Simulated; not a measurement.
# In3OsRh: a trial structure relaxed, part 3 of 3

Aim: relax In3OsRh from this start, tetragonal perovskite type (P4mm, No. 99), and see where it ends.

DFT PBE, scalar-relativistic, plane waves, PAW. The steps go on from the part before.

### Step 4. Full relaxation

input.yaml reads:

```yaml
crystal:
  lattice:
    - [5.1753947257, 0.0, 0.0]
    - [0.0, 5.1753947257, 0.0]
    - [0.0, 0.0, 5.1940020343]
  atoms:
    - { symbol: In, position: [0.5, 0.5, 0.8960886501] }
    - { symbol: In, position: [0.0, 0.5, 0.4339328465] }
    - { symbol: In, position: [0.5, 0.0, 0.4339328465] }
    - { symbol: Os, position: [0.0, 0.0, 0.304768522] }
    - { symbol: Rh, position: [0.5, 0.5, 0.3912771349] }
basis:
  ecutwfc: 420
kpoints:
  mp_grid: { grid: [8, 8, 8] }
hamiltonian:
  xc: pbe
scf:
  occupations: { method: gaussian, width: 0.1 }
output:
  forces: true
  stress: true
  eigenvalues: true
relax:
  adjacent_minimum: "off"
  f_tol: 0.01
  max_steps: 80
  cell: { stress_tol: 0.05 }
```

The run is started by

```console
dft run input.yaml --threads 1 --pin off --max-ram 2560MiB --backend cpu --events-out ev --progress --plain --runs-dir out
```

The program printed, cut to the lines that bear on the results:

```text
Warning: RAYON_NUM_THREADS=1 ignored (pool sized by the plan → 1); use --threads N
[...]
Pseudopotentials: kind: paw
Pseudopotential: In, paw, valence charge 13, recommended cutoff 420 eV (normal), In.paw
Pseudopotential: Os, paw, valence charge 16, recommended cutoff 420 eV (normal), Os.paw
Pseudopotential: Rh, paw, valence charge 17, recommended cutoff 420 eV (normal), Rh.paw
Functional definition: PBE
[...]
Crystal: 5 atoms, lattice volume = 139.120 Å³
[...]
  cell:  # Å, volume = 138.8406 Å³
    - [5.169714924584708, 0.0, -3.0778037381767324e-33]
    - [0.0, 5.169714924584708, 0.0]
    - [-3.0888694919987736e-33, 0.0, 5.194971233327131]
  atoms:
    - { symbol: In, position: [0.5, 0.5, 0.894877207128498] }
    - { symbol: In, position: [-1.1163959735226237e-34, 0.5, 0.4350416010011659] }
    - { symbol: In, position: [0.5, 0.0, 0.4350416010011659] }
    - { symbol: Os, position: [-1.8606599558710411e-34, 0.0, 0.3054008837019615] }
    - { symbol: Rh, position: [0.5, 0.5, 0.38963870716720894] }
```

It took 2.8 min on 1 thread of Arm Neoverse V2, shared host; peak memory 0.61 GiB.

Relaxation path:

```csv
step,E - E(step 1) (eV/cell),largest force component (eV/Å),pressure (GPa),volume (Å³)
1,0.0000,0.0237,-0.11,139.12
2,-0.0003,0.0209,0.10,138.72
3,-0.0004,0.0069,0.01,138.84
4,-0.0003,0.0069,0.01,138.84
```

Step 1 is the start. Step 4 repeats the geometry before it on a plane-wave basis chosen anew for that cell, so its energy need not be comparable with the rows above.

|  | before | after | change |
| --- | --- | --- | --- |
| a (Å) | 5.175 | 5.170 | -0.1 % |
| b (Å) | 5.175 | 5.170 | -0.1 % |
| c (Å) | 5.194 | 5.195 | 0.0 % |
| volume (Å³/atom) | 27.82 | 27.77 | -0.2 % |
| shortest distance (Å) | 2.572 | 2.570 | -0.1 % |
| space group (0.01 Å) | P4mm | P4mm | same |

Forces and stress were held to the start's 8 operations: a distortion of lower symmetry was not tested.

### Step 5. Results

What follows sums up all 3 parts. Changes of volume or cell count from the first structure of part 1.

Formation energies count from the elements, computed with the same settings in runs not shown here.

```
                          quantity                                                                      value
                              cell  a = 5.170 Å, b = 5.170 Å, c = 5.195 Å, α = 90.00°, β = 90.00°, γ = 90.00°
                       space group                                                              P4mm (No. 99)
                            volume                                                              27.77 Å³/atom
                   gap on the mesh                                                               none (metal)
formation energy from the elements                                                             +0.743 eV/atom
```

The space group stayed P4mm, and from the first guess the volume went from 16.98 to 27.77 Å³/atom. The formation energy of +0.74 eV/atom is positive, so the elements lie lower than this structure; another structure of the compound can lie lower. Spin-orbit coupling is left out for Os.
